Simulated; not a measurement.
# MoCl+ (septet): from Hartree-Fock to the top rungs, def2-SVP

An exercise on one series of results from a longer session: the logs are not shown, and one member is left open.

Method: def2-SVP, core rule «outside noble gas», up to 9 orbitals frozen; program: unnamed code, Gaussian basis.

The runs, in order: UHF; CCSD(T) on ROHF; CCSD(T) on UHF; CISD; CCSDT(Q) on ROHF; CCSDT(Q) on UHF.

21 further runs of the same task are left out: 8 for a known fault of the program, 5 that didn't finish, 8 set aside as unsound or not needed.

## The system

The geometry is a PBE0/def2-TZVP stationary point (not a proven minimum) of the parent state, kept for this charge and spin. No spin-orbit coupling is included. Elements past krypton take def2 core potentials.

2 atoms, charge 1, spin multiplicity 7.

Atoms are counted from 1 here; the program's logs count them from 0.

Bond lengths: Mo1–Cl2 2.281 Å.

Set-up of the first run:

in.yaml

```yaml
crystal:
  periodic: [false, false, false]
  atoms:
    - {symbol: Mo, position_ang: [0.000000, 0.000000, 0.000000]}
    - {symbol: Cl, position_ang: [0.000000, 0.000000, 2.280600]}
basis:
  gaussian: {orbitals: def2-SVP}
total_charge: 1
magnetization: {spin_polarized: true, initial_magnetization: 6}
hamiltonian: {xc: hf}
output: {orbitals: {seedname: orbitals}}
```

Run with:

```console
$ dft run in.yaml --threads 1 --pin off --events-out ev --progress --plain --max-ram 2393MiB
```

Steps of the session up to this table: UHF; CCSD(T) on ROHF; CCSD(T) on UHF; CISD; CCSDT(Q) on ROHF; CCSDT(Q) on UHF.

One table of the session follows, with a row left open; its other results are not shown here.

```
   method  from RCCSDT(Q) (kJ/mol)
     ROHF                   +511.2
      UHF                   +493.8
     RMP2                    +69.1
     UMP2                    +66.1
    RCCSD                     +9.4
    UCCSD                     +4.9
 RCCSD(T)                     +1.9
 UCCSD(T)                     -2.4
   RCCSDT                     +0.5
   UCCSDT                        ?
RCCSDT(Q)                        0
UCCSDT(Q)                     -4.3
```

**Question.** Estimate the row for UCCSDT.

**Answer.** from RCCSDT(Q) (kJ/mol): -3.7. In the column «from RCCSDT(Q) (kJ/mol)» it lies between UCCSDT(Q) (-4.3) and UCCSD(T) (-2.4).

Not comparable, so not listed: CISD (they don't share determinant, frozen orbitals or solution with the rows shown, or repeat one).

Limits of these values: Restricted and unrestricted rows rest on different reference determinants; where their highest levels disagree by more than a few hundredths of an eV, they describe different states and don't form one ladder.

Time and hardware: 6 timed runs behind this (inputs of 2 atoms) took 1.1 to 45 s of wall time each (median 17 s), on one thread of Arm Neoverse V1. Of these: CCSD(T)/def2-SVP (2 runs), 10 to 11 s each; CCSDT(Q)/def2-SVP (2 runs), 40 to 45 s each. Each time covers all that its run computed. The hosts were shared, and the program was a development build.
